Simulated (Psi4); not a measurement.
# GaH2I (SMILES [GaH2][I]) at TPSSh/def2-SVPD (core potential)

Aim: the vertical ionisation energy of GaH2I at TPSSh/def2-SVPD (core potential), from 2 runs. 

The results are computed with Psi4 1.11.

5 further runs of the same task are left out: 4 that didn't finish, 1 set aside as unsound or not needed.

## 1. The molecule

The species is GaH2I (4 atoms), meant as a singlet with charge 0. SMILES: `[GaH2][I]`. The coordinates come from a PBE0-D4/def2-TZVP relaxation.

Bond lengths: Ga1–I2 2.491 Å, Ga1–H3 1.558 Å, Ga1–H4 1.558 Å. Angles: I2–Ga1–H3 115.9°, I2–Ga1–H4 115.9°, H3–Ga1–H4 128.2°.

## 2. Energy and gradient at TPSSh/def2-SVPD (core potential)

Contents of gah2i.py:

```python
import psi4

psi4.set_memory('1600 MB')
psi4.set_num_threads(1)
psi4.set_output_file('gah2i.out', False)

m = psi4.geometry("""
0 1
Ga    -0.45693578     0.05971535    -0.21864131
I      3.80382972    -0.71790695     1.62516447
H     -2.63824664    -1.61590481     0.83185744
H     -0.60376750     2.16014593    -2.27693101
units au
symmetry c1
no_reorient
no_com
""")

psi4.set_options({
    'basis': 'def2-SVPD',
    'puream': True,
    'e_convergence': 1e-09,
    'd_convergence': 1e-08,
    'scf_type': 'pk',
    'dft_radial_points': 99,
    'dft_spherical_points': 590,
})

energy_value, wavefunction = psi4.gradient("TPSSH", return_wfn=True)
psi4.oeprop(wavefunction, "MAYER_INDICES", "WIBERG_LOWDIN_INDICES", "QUADRUPOLE")
print('gradient / Eh bohr^-1')
print(energy_value.np.round(6))
print(f'energy = {wavefunction.energy():.10f} Eh')
for k, v in sorted(psi4.core.scalar_variables().items()):
    print(f'{k:45s} {v:18.10f}')
```

The run is started by

```console
$ python gah2i.py
```

gah2i.out:

```text
Psi4 1.11 release

gradient() will perform analytic gradient computation.

   => Loading Basis Set <=

    Name: DEF2-SVPD
    Role: ORBITAL
    Keyword: BASIS

    !!!  WARNING: ECP capability is in beta. Please check occupations closely.  !!!

         ---------------------------------------------------------
                                   SCF
                              RKS Reference
                        1 Threads,   1525 MiB Core
         ---------------------------------------------------------

  ==> Geometry <==

    Molecular point group: c1
    Full point group: C1

    Geometry (in Bohr), charge = 0, multiplicity = 1:

       Center              X                  Y                   Z               Mass
    ------------   -----------------  -----------------  -----------------  -----------------
         GA          -0.456935780000     0.059715350000    -0.218641310000    68.925573500000
         I            3.803829720000    -0.717906950000     1.625164470000   126.904471900000
         H           -2.638246640000    -1.615904810000     0.831857440000     1.007825032230
         H           -0.603767500000     2.160145930000    -2.276931010000     1.007825032230

  Running in c1 symmetry.

  Rotational constants: A =      4.23079  B =      0.02662  C =      0.02646 [cm^-1]
  Rotational constants: A = 126835.80039  B =    798.13279  C =    793.20188 [MHz]
  Nuclear repulsion =  193.514865507660517

  Charge       = 0
  Multiplicity = 1
  Electrons    = 58
  Nalpha       = 29
  Nbeta        = 29

  ==> Algorithm <==

  SCF Algorithm Type is PK.
  DIIS enabled.
  MOM disabled.
  Fractional occupation disabled.
  Guess Type is SAD.
  Energy threshold   = 1.00e-09
  Density threshold  = 1.00e-08
  Integral threshold = 1.00e-12

  ==> Primary Basis <==

  Basis Set: DEF2-SVPD
    Blend: DEF2-SVPD
    Number of shells: 35
    Number of basis functions: 89
    Number of Cartesian functions: 96
    Spherical Harmonics?: true
    Max angular momentum: 2

  Core potential: DEF2-SVPD
    Number of shells: 4
    Number of ECP primitives: 29
    Number of ECP core electrons: 28
    Max angular momentum: 3

  ==> DFT Potential <==

   => LibXC <=

    Version 7.1.2

   => Composite Functional: TPSSH <=

    TPSSh Hyb-GGA Exchange-Correlation Functional

    Deriv               =              1
    GGA                 =           TRUE
    Meta                =           TRUE

    Exchange Hybrid     =           TRUE
    MP2 Hybrid          =          FALSE

   => Exchange Functionals <=

    0.9000   Tao, Perdew, Staroverov & Scuseria

   => Exact (HF) Exchange <=

    0.1000               HF

   => Correlation Functionals <=

    1.0000   Tao, Perdew, Staroverov & Scuseria

   => LibXC Density Thresholds  <==

    XC_HYB_MGGA_XC_TPSSH:  1.00E-15

   => Molecular Quadrature <=

    Radial Scheme          =       TREUTLER
    Pruning Scheme         =           NONE
    Nuclear Scheme         =       TREUTLER

    Blocking Scheme        =         OCTREE
    BS radius alpha        =              1
    Pruning alpha          =              1
    Radial Points          =             99
    Spherical Points       =            590
    Total Points           =         224360
    Total Blocks           =           1749
    Max Points             =            256
    Max Functions          =             88
    Weights Tolerance      =       1.00E-15

  ==> Integral Setup <==

  Using in-core PK algorithm.
   Calculation information:
      Number of atoms:                   4
      Number of AO shells:              35
      Number of primitives:             70
      Number of atomic orbitals:        96
      Number of basis functions:        89

      Integral cutoff                 1.00e-12
      Number of threads:                 1

  Performing in-core PK
  Using 16044030 doubles for integral storage.
  We computed 192633 shell quartets total.
  Whereas there are 198765 unique shell quartets.

  ==> DiskJK: Disk-Based J/K Matrices <==

    J tasked:                  Yes
    K tasked:                  Yes
    wK tasked:                  No
    Memory [MiB]:              478
    Schwarz Cutoff:          1E-12

  Cached 50.0% of DFT collocation blocks in 0.567 [GiB].

  Minimum eigenvalue in the overlap matrix is 2.7114432137E-03.
  Reciprocal condition number of the overlap matrix is 4.8134607962E-04.
    Using symmetric orthogonalization.

  ==> Pre-Iterations <==

  SCF Guess: Superposition of Atomic Densities via on-the-fly atomic UHF (no occupation information).

   -------------------------
    Irrep   Nso     Nmo
   -------------------------
     A         89      89
   -------------------------
    Total      89      89
   -------------------------

  ==> Iterations <==

                        Total Energy        Delta E     RMS |[F,P]|

   @RKS iter SAD: -2218.22062778310965   -2.21822e+03   0.00000e+00
   @RKS iter   1: -2221.28645797233685   -3.06583e+00   2.98650e-02 ADIIS/DIIS
   @RKS iter   2: -2171.69490249655428    4.95916e+01   9.46893e-02 ADIIS/DIIS
   @RKS iter   3: -2221.30649950600127   -4.96116e+01   3.31945e-02 ADIIS/DIIS
   @RKS iter   4: -2223.33576034605312   -2.02926e+00   4.34006e-03 ADIIS/DIIS
   @RKS iter   5: -2223.34059574612047   -4.83540e-03   3.90379e-03 ADIIS/DIIS
   @RKS iter   6: -2223.44098238929519   -1.00387e-01   1.95923e-04 ADIIS/DIIS
   @RKS iter   7: -2223.44120215508929   -2.19766e-04   8.05343e-05 DIIS
   @RKS iter   8: -2223.44121960392476   -1.74488e-05   1.63625e-05 DIIS
   @RKS iter   9: -2223.44122110806302   -1.50414e-06   1.91057e-06 DIIS
   @RKS iter  10: -2223.44122112290233   -1.48393e-08   3.21929e-07 DIIS
   @RKS iter  11: -2223.44122112370042   -7.98082e-10   2.46246e-08 DIIS
   @RKS iter  12: -2223.44122112370587   -5.45697e-12   6.03120e-09 DIIS
  Energy and wave function converged.

  ==> Post-Iterations <==

   Electrons on quadrature grid:
      Ntotal   =   57.9999996595 ; deviation = -3.405e-07

    Orbital Energies [Eh]
    ---------------------

    Doubly Occupied:

       1A   -372.295461     2A    -45.753910     3A    -40.491979
       4A    -40.488788     5A    -40.487205     6A     -6.754571
       7A     -5.469145     8A     -4.790134     9A     -4.783025
      10A     -4.780484    11A     -3.756077    12A     -3.747906
      13A     -3.742870    14A     -1.863919    15A     -1.861982
      16A     -1.859897    17A     -1.853777    18A     -1.853636
      19A     -0.820083    20A     -0.816785    21A     -0.812398
      22A     -0.810698    23A     -0.810068    24A     -0.667191
      25A     -0.447482    26A     -0.327367    27A     -0.307708
      28A     -0.268892    29A     -0.253664

    Virtual:

      30A     -0.086296    31A     -0.036919    32A      0.004097
      33A      0.018193    34A      0.040195    35A      0.043336
      36A      0.044287    37A      0.061626    38A      0.065884
      39A      0.071607    40A      0.094608    41A      0.106789
      42A      0.109824    43A      0.136781    44A      0.138578
      45A      0.164454    46A      0.175917    47A      0.193753
      48A      0.199317    49A      0.202438    50A      0.237038
      51A      0.270874    52A      0.277690    53A      0.294507
      54A      0.318344    55A      0.321273    56A      0.351699
      57A      0.443303    58A      0.444873    59A      0.453028
      60A      0.526440    61A      0.542955    62A      0.549341
      63A      0.552617    64A      0.575134    65A      0.592595
      66A      0.601411    67A      0.614759    68A      0.643696
      69A      0.647227    70A      0.686612    71A      0.718220
      72A      0.852755    73A      0.973042    74A      0.984898
      75A      1.698666    76A      1.730336    77A      1.740914
      78A      1.754587    79A      1.851969    80A      1.893483
      81A      2.086149    82A      2.109861    83A      2.173980
      84A      2.421545    85A      2.464475    86A     18.803517
      87A     18.877573    88A     19.303817    89A     56.243152

    Final Occupation by Irrep:
              A
    DOCC [    29 ]
    NA   [    29 ]
    NB   [    29 ]

  @RKS Final Energy: -2223.44122112370587

   => Energetics <=

    Nuclear Repulsion Energy =            193.5148655076605166
    One-Electron Energy =               -3588.0370843911709926
    Two-Electron Energy =                1259.4492402367725390
    DFT Exchange-Correlation Energy =     -88.3682424769677510
    Empirical Dispersion Energy =           0.0000000000000000
    VV10 Nonlocal Energy =                  0.0000000000000000
    Total Energy =                      -2223.4412211237058727

Computation Completed

Properties will be evaluated at   0.000000,   0.000000,   0.000000 [a0]

Properties computed using the SCF density matrix

 Multipole Moments:

 ------------------------------------------------------------------------------------
     Multipole            Electronic (a.u.)      Nuclear  (a.u.)        Total (a.u.)
 ------------------------------------------------------------------------------------

 L = 1.  Multiply by 2.5417464519 to convert [e a0] to [Debye]
 Dipole X            :        -78.2063738           77.6887197           -0.5176541
 Dipole Y            :         15.6467385          -15.5522568            0.0944817
 Dipole Z            :        -32.6301029           32.4061576           -0.2239454
 Magnitude           :                                                    0.5718777

 ------------------------------------------------------------------------------------

	total time  =         22 seconds =       0.37 minutes

         ------------------------------------------------------------
                                   SCF GRAD
         ------------------------------------------------------------

  ==> Geometry <==

    Molecular point group: c1
    Full point group: C1

    Geometry (in Bohr), charge = 0, multiplicity = 1:

       Center              X                  Y                   Z               Mass
    ------------   -----------------  -----------------  -----------------  -----------------
         GA          -0.456935780000     0.059715350000    -0.218641310000    68.925573500000
         I            3.803829720000    -0.717906950000     1.625164470000   126.904471900000
         H           -2.638246640000    -1.615904810000     0.831857440000     1.007825032230
         H           -0.603767500000     2.160145930000    -2.276931010000     1.007825032230

  Nuclear repulsion =  193.514865507660517

  ==> Basis Set <==

  Basis Set: DEF2-SVPD
    Blend: DEF2-SVPD
    Number of shells: 35
    Number of basis functions: 89
    Number of Cartesian functions: 96
    Spherical Harmonics?: true
    Max angular momentum: 2

  Core potential: DEF2-SVPD
    Number of shells: 4
    Number of ECP primitives: 29
    Number of ECP core electrons: 28
    Max angular momentum: 3

  ==> DirectJKGrad: Integral-Direct SCF Gradients <==

    Gradient:                    1
    J tasked:                  Yes
    K tasked:                  Yes
    wK tasked:                  No
    Integrals threads:           1
    Schwarz Cutoff:          1E-12

  ==> DFT Potential <==

   => LibXC <=

    Version 7.1.2

   => Composite Functional: TPSSH <=

    TPSSh Hyb-GGA Exchange-Correlation Functional

    Deriv               =              1
    GGA                 =           TRUE
    Meta                =           TRUE

    Exchange Hybrid     =           TRUE
    MP2 Hybrid          =          FALSE

   => Exchange Functionals <=

    0.9000   Tao, Perdew, Staroverov & Scuseria

   => Exact (HF) Exchange <=

    0.1000               HF

   => Correlation Functionals <=

    1.0000   Tao, Perdew, Staroverov & Scuseria

   => LibXC Density Thresholds  <==

    XC_HYB_MGGA_XC_TPSSH:  1.00E-15

   => Molecular Quadrature <=

    Radial Scheme          =       TREUTLER
    Pruning Scheme         =           NONE
    Nuclear Scheme         =       TREUTLER

    Blocking Scheme        =         OCTREE
    BS radius alpha        =              1
    Pruning alpha          =              1
    Radial Points          =             99
    Spherical Points       =            590
    Total Points           =         224360
    Total Blocks           =           1749
    Max Points             =            256
    Max Functions          =             88
    Weights Tolerance      =       1.00E-15

  -Total Gradient:
     Atom            X                  Y                   Z
    ------   -----------------  -----------------  -----------------
       1        0.002842166826    -0.000526070814     0.001243415375
       2       -0.002661893195     0.000485346645    -0.001152826970
       3       -0.000223133412    -0.000235162696     0.000166281705
       4        0.000046015284     0.000275312110    -0.000255502656

	total time  =          8 seconds =       0.13 minutes

Properties will be evaluated at   0.000000,   0.000000,   0.000000 [a0]
OEProp: No title given, name of density matrix used for the following properties is 'SCF density'

 Multipole Moments:

 ------------------------------------------------------------------------------------
     Multipole            Electronic (a.u.)      Nuclear  (a.u.)        Total (a.u.)
 ------------------------------------------------------------------------------------

 L = 1.  Multiply by 2.5417464519 to convert [e a0] to [Debye]
 Dipole X            :        -78.2063738           77.6887197           -0.5176541
 Dipole Y            :         15.6467385          -15.5522568            0.0944817
 Dipole Z            :        -32.6301029           32.4061576           -0.2239454
 Magnitude           :                                                    0.5718777

 L = 2.  Multiply by 1.3450342976 to convert [e a0^2] to [Debye ang]
 Quadrupole XX       :       -410.1847190          375.5253935          -34.6593255
 Quadrupole XY       :         65.6751742          -66.1568338           -0.4816595
 Quadrupole XZ       :       -157.0508757          156.8233708           -0.2275049
 Quadrupole YY       :        -53.9293193           20.2726821          -33.6566372
 Quadrupole YZ       :         37.4101742          -35.8353709            1.5748033
 Quadrupole ZZ       :       -106.8372372           73.3873152          -33.4499220
 Traceless XX        :       -219.8676272          219.1302632           -0.7373639
 Traceless YY        :        136.3877725         -136.1224481            0.2653244
 Traceless ZZ        :         83.4798547          -83.0078151            0.4720396

 ------------------------------------------------------------------------------------

  Mayer Bond Indices:

  Irrep: 1 Size: 4 x 4

                 1                   2                   3                   4

    1     0.00000000000000     1.01107014661896     0.86403169352774     0.86403391820956
    2     1.01107014661896     0.00000000000000     0.04251823199403     0.04251865919086
    3     0.86403169352774     0.04251823199403     0.00000000000000     0.03633995399060
    4     0.86403391820956     0.04251865919086     0.03633995399060     0.00000000000000

  Atomic Valences:

 #  #
 Irrep: 1
      1:    2.739135758356254
      2:    1.096107037803849
      3:    0.942889879512366
      4:    0.942892531391018

  Wiberg Bond Indices using Orthogonal Lowdin Orbitals:

  Irrep: 1 Size: 4 x 4

                 1                   2                   3                   4

    1     0.00000000000000     1.95591972270286     0.98395277192717     0.98393335720181
    2     1.95591972270286     0.00000000000000     0.17117216517048     0.17116855526101
    3     0.98395277192717     0.17117216517048     0.00000000000000     0.11826379041566
    4     0.98393335720181     0.17116855526101     0.11826379041566     0.00000000000000

  Atomic Valences:

 #  #
 Irrep: 1
      1:    3.923805851831841
      2:    2.298260443134342
      3:    1.273388727513309
      4:    1.273365702878486
```

The script printed:

```text
gradient / Eh bohr^-1
[[ 2.842e-03 -5.260e-04  1.243e-03]
 [-2.662e-03  4.850e-04 -1.153e-03]
 [-2.230e-04 -2.350e-04  1.660e-04]
 [ 4.600e-05  2.750e-04 -2.560e-04]]
energy = -2223.4412211237 Eh
CURRENT ENERGY                                  -2223.4412211237
CURRENT REFERENCE ENERGY                        -2223.4412211237
DD SOLVATION ENERGY                                 0.0000000000
DFT FUNCTIONAL TOTAL ENERGY                     -2223.4412211237
DFT TOTAL ENERGY                                -2223.4412211237
DFT VV10 ENERGY                                     0.0000000000
DFT XC ENERGY                                     -88.3682424770
GRID ELECTRONS ALPHA                               28.9999998298
GRID ELECTRONS BETA                                28.9999998298
GRID ELECTRONS TOTAL                               57.9999996595
NUCLEAR REPULSION ENERGY                          193.5148655077
ONE-ELECTRON ENERGY                             -3588.0370843912
PCM POLARIZATION ENERGY                             0.0000000000
PE ENERGY                                           0.0000000000
SCF ITERATION ENERGY                            -2223.4412211237
SCF ITERATIONS                                     12.0000000000
SCF TOTAL ENERGY                                -2223.4412211237
TWO-ELECTRON ENERGY                              1259.4492402368
XC GRID RADIAL POINTS                              99.0000000000
XC GRID SPHERICAL POINTS                          590.0000000000
XC GRID TOTAL POINTS                           224360.0000000000
```

It took 32 s on 1 thread of Intel Xeon Platinum 8375C at 2.90GHz (Ice Lake), shared host; peak memory 0.93 GiB.

[end of part 1 of 2]
